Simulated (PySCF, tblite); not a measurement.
# C2H8AlNO4, a small molecule taken as a stand-in for a surface group (C site with back bonds O[Al](O)O, N, OC): NMR shifts, core binding energies and electronic excitations, part 2 of 2

tblite 0.8.0 and PySCF 2.14.0. Atoms count from 0, parts from 1.

### 5 Core-electron binding energies: SCAN, X2C

The job: settings as JSON, then the geometry in Å.

```
{"job": {"kind": "xps", "holes": 5}, "charge": 0, "multiplicity": 1}
C      0.841699    -0.343989     0.898349
O     -0.427714    -0.050030     1.248167
Al    -1.276430    -0.756963    -0.171693
O     -1.936067     0.339955    -1.313719
O     -1.989974    -2.295048     0.030839
N      0.684355    -1.136103    -0.402676
O      1.670384     0.741149     0.674324
C      1.054127     1.901219     0.164471
H      1.374129    -0.978316     1.631954
H     -2.036974     1.274511    -1.130325
H     -2.874346    -2.514192    -0.261666
H      0.928691    -2.120395    -0.290222
H      1.259493    -0.747189    -1.149699
H      0.297560     2.293123     0.860951
H      0.567643     1.730074    -0.814061
H      1.852833     2.642131     0.033234
```

Level: delta-SCF UKS SCAN, pcX-2 on the ionised atom, pcseg-1 elsewhere, spin-free X2C.

Log:

```text
ground state, core basis on atom 0 (C), 187 functions
  cycle   1  E = -679.35028071  |g| = 1.33e+00
  cycle   2  E = -678.54950620  |g| = 2.40e+00
  cycle   3  E = -679.67847524  |g| = 1.90e-01
  cycle   4  E = -679.68379193  |g| = 1.12e-01
  cycle   5  E = -679.68626275  |g| = 2.51e-02
  cycle   6  E = -679.68636157  |g| = 1.33e-02
  cycle   7  E = -679.68639335  |g| = 2.81e-03
  cycle   8  E = -679.68639548  |g| = 1.12e-03
  cycle   9  E = -679.68639443  |g| = 1.57e-04
  E(ground) = -679.74166147 Eh
hole in C 1s of atom 0
  cycle   1  E = -668.29739148  |g| = 1.51e+00
  cycle   2  E = -660.79156061  |g| = 3.70e+00
  cycle   3  E = -668.37482133  |g| = 1.06e+00
  cycle   4  E = -668.75915298  |g| = 4.96e-01
  cycle   5  E = -668.84256779  |g| = 1.52e-01
  cycle   6  E = -668.84824627  |g| = 8.26e-02
  cycle   7  E = -668.85073761  |g| = 1.96e-02
  cycle   8  E = -668.85089270  |g| = 8.30e-03
  cycle   9  E = -668.85092032  |g| = 4.28e-03
  cycle  10  E = -668.85093077  |g| = 2.00e-03
  cycle  11  E = -668.85093230  |g| = 1.31e-03
  cycle  12  E = -668.85093433  |g| = 3.98e-04
  E(ion) = -668.90488100 Eh   <S^2> = 0.7766   hole on atom = 1.000   binding energy = 294.884 eV
ground state, core basis on atom 1 (O), 187 functions
  cycle   1  E = -679.70971059  |g| = 1.01e-01
  cycle   2  E = -679.70883886  |g| = 8.39e-02
  cycle   3  E = -679.70942527  |g| = 6.07e-02
  cycle   4  E = -679.71004971  |g| = 5.59e-03
  cycle   5  E = -679.71005610  |g| = 1.48e-03
  cycle   6  E = -679.71005687  |g| = 3.67e-04
  E(ground) = -679.76346806 Eh
hole in O 1s of atom 1
  cycle   1  E = -659.13328868  |g| = 2.23e+00
  cycle   2  E = -658.52563759  |g| = 2.30e+00
  cycle   3  E = -659.84679696  |g| = 5.67e-01
  cycle   4  E = -659.89050552  |g| = 4.23e-01
  cycle   5  E = -659.95623242  |g| = 6.62e-02
  cycle   6  E = -659.95722004  |g| = 3.86e-02
  cycle   7  E = -659.95785252  |g| = 5.43e-03
  cycle   8  E = -659.95785884  |g| = 4.10e-03
  cycle   9  E = -659.95786401  |g| = 1.26e-03
  cycle  10  E = -659.95786349  |g| = 4.95e-04
  E(ion) = -660.01223133 Eh   <S^2> = 0.7620   hole on atom = 1.000   binding energy = 537.459 eV
ground state, core basis on atom 2 (Al), 198 functions
  cycle   1  E = -679.76304382  |g| = 2.56e-01
  cycle   2  E = -679.76065557  |g| = 1.51e-01
  cycle   3  E = -679.76076743  |g| = 1.44e-01
  cycle   4  E = -679.76456399  |g| = 2.12e-02
  cycle   5  E = -679.76463414  |g| = 4.99e-03
  cycle   6  E = -679.76463955  |g| = 6.81e-04
  cycle   7  E = -679.76463703  |g| = 3.21e-04
  E(ground) = -679.78479175 Eh
hole in Al 2p of atom 2
  cycle   1  E = -676.54020195  |g| = 1.09e+00
  cycle   2  E = -676.53467691  |g| = 9.31e-01
  cycle   3  E = -676.76140261  |g| = 3.21e-01
  cycle   4  E = -676.79989897  |g| = 9.81e-02
  cycle   5  E = -676.80256434  |g| = 3.93e-02
  cycle   6  E = -676.80314183  |g| = 1.65e-02
  cycle   7  E = -676.80325174  |g| = 4.68e-03
  cycle   8  E = -676.80325693  |g| = 2.41e-03
  cycle   9  E = -676.80325890  |g| = 3.76e-04
  E(ion) = -676.82909605 Eh   <S^2> = 0.7518   hole on atom = 1.004   binding energy = 80.429 eV
  2p3/2 = 80.127 eV   2p1/2 = 80.592 eV
ground state, core basis on atom 5 (N), 187 functions
  cycle   1  E = -679.69250482  |g| = 7.74e-02
  cycle   2  E = -679.69234603  |g| = 4.15e-02
  cycle   3  E = -679.69235488  |g| = 4.13e-02
  cycle   4  E = -679.69267304  |g| = 3.38e-03
  cycle   5  E = -679.69267334  |g| = 1.08e-03
  cycle   6  E = -679.69267469  |g| = 2.69e-04
  E(ground) = -679.74733619 Eh
hole in N 1s of atom 5
  cycle   1  E = -664.05603246  |g| = 1.86e+00
  cycle   2  E = -661.60985483  |g| = 2.81e+00
  cycle   3  E = -664.47363605  |g| = 8.23e-01
  cycle   4  E = -664.66631299  |g| = 4.88e-01
  cycle   5  E = -664.74967579  |g| = 8.78e-02
  cycle   6  E = -664.75233577  |g| = 3.01e-02
  cycle   7  E = -664.75263023  |g| = 1.61e-02
  cycle   8  E = -664.75272958  |g| = 4.94e-03
  cycle   9  E = -664.75274035  |g| = 2.54e-03
  cycle  10  E = -664.75274305  |g| = 1.36e-03
  cycle  11  E = -664.75274394  |g| = 5.61e-04
  cycle  12  E = -664.75274445  |g| = 1.65e-04
  E(ion) = -664.80595828 Eh   <S^2> = 0.7663   hole on atom = 1.000   binding energy = 406.576 eV
ground state, core basis on atom 6 (O), 187 functions
  cycle   1  E = -679.70816929  |g| = 9.47e-02
  cycle   2  E = -679.70789878  |g| = 4.89e-02
  cycle   3  E = -679.70776674  |g| = 5.64e-02
  cycle   4  E = -679.70833029  |g| = 4.07e-03
  cycle   5  E = -679.70833302  |g| = 1.67e-03
  cycle   6  E = -679.70833275  |g| = 2.30e-04
  E(ground) = -679.76282557 Eh
hole in O 1s of atom 6
  cycle   1  E = -659.08413187  |g| = 2.23e+00
  cycle   2  E = -655.35042380  |g| = 3.07e+00
  cycle   3  E = -659.13865281  |g| = 1.29e+00
  cycle   4  E = -659.85366956  |g| = 3.89e-01
  cycle   5  E = -659.88975807  |g| = 1.99e-01
  cycle   6  E = -659.90191183  |g| = 8.71e-02
  cycle   7  E = -659.90472295  |g| = 2.11e-02
  cycle   8  E = -659.90487990  |g| = 8.53e-03
  cycle   9  E = -659.90490647  |g| = 2.12e-03
  cycle  10  E = -659.90490772  |g| = 1.20e-03
  cycle  11  E = -659.90490808  |g| = 3.81e-04
  E(ion) = -659.95946888 Eh   <S^2> = 0.7626   hole on atom = 1.000   binding energy = 538.877 eV
```

Run time: 45 s. Hardware: 1 thread of AMD EPYC 7R43, shared host; peak memory 0.76 GiB.

The holes in one table. −ε is the ground-state orbital energy:

```
       hole  stands for                    environment  ΔSCF (eV; 2p as the shell's mean)  −ε (eV)   ⟨S²⟩
  C1s on C0          C0     carbon bonded to N, 2 O, H                             294.88    277.5  0.777
  O1s on O1          O1         oxygen bonded to C, Al                             537.46    515.9  0.762
Al2p on Al2         Al2     aluminium bonded to N, 3 O                              80.28     70.0  0.752
  N1s on N5          N5  nitrogen bonded to C, Al, 2 H                             406.58    387.3  0.766
  O1s on O6          O6           oxygen bonded to 2 C                             538.88    517.2  0.763
```

With the spin-orbit splitting: Al2 2p3/2 80.13, 2p1/2 80.59 eV. The table gives each 2p level as the mean over the whole 2p shell (two parts 2p3/2, one part 2p1/2), which differs a little from the single hole in the log.

### 6 Ultraviolet spectrum: CAM-B3LYP/def2-SVPD

The job, as its differences from that of step 5:

```diff
@@ -1,2 +1,2 @@
-{"job": {"kind": "xps", "holes": 5}, "charge": 0, "multiplicity": 1}
+{"job": {"kind": "uv", "xc": "CAM-B3LYP", "basis": "def2-SVPD", "nstates": 6, "ntriplets": 2, "ip": true}, "charge": 0, "multiplicity": 1}
 C      0.841699    -0.343989     0.898349
```

Level: TDDFT CAM-B3LYP/def2-SVPD, vertical, gas phase, core orbitals frozen in the response.

Log:

```text
coarse grid: 14168 points
cycle   1  E = -678.3052532978  dE =  1.175e+00  |g| = 1.334e+00  |ddm| = 6.106e+00
cycle   2  E = -678.0613253111  dE =  2.439e-01  |g| = 1.794e+00  |ddm| = 6.112e+00
cycle   3  E = -678.6467422149  dE = -5.854e-01  |g| = 8.978e-02  |ddm| = 3.401e+00
cycle   4  E = -678.6478138003  dE = -1.072e-03  |g| = 5.590e-02  |ddm| = 2.776e-01
cycle   5  E = -678.6484003880  dE = -5.866e-04  |g| = 8.887e-03  |ddm| = 7.507e-02
cycle   6  E = -678.6484153577  dE = -1.497e-05  |g| = 3.294e-03  |ddm| = 2.480e-02
cycle   7  E = -678.6484174191  dE = -2.061e-06  |g| = 1.008e-03  |ddm| = 5.405e-03
final grid: 133112 points
cycle   8  E = -678.7732467867  dE = -4.612e-05  |g| = 4.189e-03  |ddm| = 9.305e-02
cycle   9  E = -678.7732462759  dE =  5.108e-07  |g| = 4.782e-03  |ddm| = 1.377e-02
cycle  10  E = -678.7732505542  dE = -4.278e-06  |g| = 4.768e-04  |ddm| = 5.745e-03
cycle  11  E = -678.7732505944  dE = -4.012e-08  |g| = 2.469e-04  |ddm| = 1.019e-03
cycle  12  E = -678.7732506079  dE = -1.350e-08  |g| = 5.055e-05  |ddm| = 3.968e-04
cycle  13  E = -678.7732506084  dE = -5.039e-10  |g| = 2.079e-05  |ddm| = 9.515e-05
converged SCF energy = -678.7732506084

Static polarisability (au): isotropic 68.373, principal 60.927 68.661 75.533

Singlet excitations
state   eV       nm        f      main configurations
  1   7.0537    175.8   0.00889   H->L 0.81
  2   7.2958    169.9   0.03654   H-2->L 0.37, H-1->L 0.29
  3   7.4354    166.7   0.03545   H-2->L 0.29, H-1->L 0.20, H->L+1 0.19
  4   7.6544    162.0   0.08218   H-3->L 0.60, H->L+1 0.08
  5   7.9150    156.6   0.02788   H->L+1 0.43, H-1->L 0.17, H->L+2 0.11
  6   8.0358    154.3   0.06193   H-5->L 0.46

Triplet excitations (Tamm-Dancoff, eV): 6.8552 6.9764
Vertical ionisation energy (delta-SCF) = 10.2481 eV
```

Run time: 4.7 min. Hardware: 1 thread of AMD EPYC 7R43, shared host; peak memory 1.3 GiB.

Frontier orbitals and where they lie:

```
orbital      eV                       atoms
 HOMO−3  -10.23   O3 30 %, O4 23 %, O1 22 %
 HOMO−2  -10.13    O4 48 %, O3 25 %, O1 8 %
 HOMO−1   -9.96   O3 25 %, O6 25 %, O1 20 %
   HOMO   -9.43    O6 29 %, O1 25 %, N5 9 %
   LUMO    0.34  Al2 52 %, H11 7 %, H12 6 %
 LUMO+1    1.24  H11 15 %, O3 12 %, O6 10 %
 LUMO+2    1.50   C7 18 %, O4 14 %, O3 11 %
```

With each of the 6 states as a Gaussian band of 0.4 eV half-width at 1/e, the curve within the window shown has maxima at 162 nm (ε 6,800) L/(mol cm). Beyond the last state computed it falls off for lack of states. The curve at chosen wavelengths:

(nm, ε (L/mol/cm)): (149, 1996), (151, 3093), (152, 3675), (154, 4796), (156, 5734), (158, 6402), (159, 6625), (161, 6848), (163, 6782), (164, 6648), (166, 6196), (168, 5544), (170, 4758), (171, 4339), (173, 3497), (175, 2704), (177, 2007), (178, 1703), (180, 1192), (182, 803), (183, 650), (185, 415), (187, 256), (189, 153), (190, 117), (192, 66)

Further results of this job:

```
           property  computed
  dipole moment (D)      2.51
polarisability (Å³)     10.13
 HOMO–LUMO gap (eV)      9.77
      −ε(HOMO) (eV)      9.43
```

### 7 Summary of results

This closing draws on all 2 parts.

| quantity | value |
| --- | --- |
| point group | C1 |
| rotational constants (main isotopes) | 2.99, 1.27, 1.06 GHz |
| ¹³C shifts against TMS (PBE0/pcSseg-1) | 100.1, 46.5 ppm |
| ¹H shifts against TMS (PBE0/pcSseg-1) | 6.02, 3.78, 3.34, 3.24, 2.97, 2.43, 0.91, 0.62 ppm |
| ¹⁷O shifts against H2O (PBE0/pcSseg-1) | 137.5, 79.8, 21.3, 12.6 ppm |
| ²⁷Al shifts against AlH4- (PBE0/pcSseg-1) | -2.8 ppm |
| ¹⁵N shifts against NH3 (PBE0/pcSseg-1) | 91.1 ppm |
| O1s binding energies, SCAN/pcX-2 (standing for 2 of 4 atoms) | O6 538.88, O1 537.46 eV |
| C1s binding energies, SCAN/pcX-2 (standing for 1 of 2 atoms) | C0 294.88 eV |
| Al2p binding energies, SCAN/pcX-2 | Al2 80.28 eV |
| N1s binding energies, SCAN/pcX-2 | N5 406.58 eV |
| lowest singlet (CAM-B3LYP/def2-SVPD) | 7.05 eV (176 nm), f = 0.009 |
| brightest single state of those computed | state 4, 7.65 eV, f = 0.082 |
| lowest triplet | 6.86 eV |
| vertical ionisation energy (ΔSCF) | 10.25 eV |

What this shows: On relaxing, metal atoms bound new neighbours (Al2–N5). The start of the PBE0/def2-SVP relaxation was shaken at random by about 0.01 Å, so part of the energy gained, and of the first lengths quoted, undoes that. Relaxing lowered the energy by 0.328 eV in 12 steps; the close pair that moved most is Al2–N5, from 2.104 to 2.010 Å (PBE0/def2-SVP). Hydrogens of an XH3 group are listed apart at this fixed geometry; free rotation makes them one line at their mean. At SCAN/pcX-2: The O1s levels kept as sound span 1.42 eV, from O1 (oxygen bonded to C, Al) up to O6 (oxygen bonded to 2 C). Only 2 of the 4 O atoms are covered by sound results. The lowest singlet, at 7.05 eV, is HOMO→LUMO 0.81 and is weak; of the 6 states computed, the strongest absorption comes from state 4 at 7.65 eV (the last state computed absorbs too, and its partners may lie past the list). The lowest triplet lies 0.20 eV below the lowest singlet (triplets in Tamm-Dancoff, singlets in full TDDFT). The orbital energy would give 9.43 eV for ionisation, ΔSCF gives 10.25 eV. A capped cluster stands for the solid here, so long-range fields and strain are missing, and bands or shifts of the capping hydrogens have no counterpart in it.
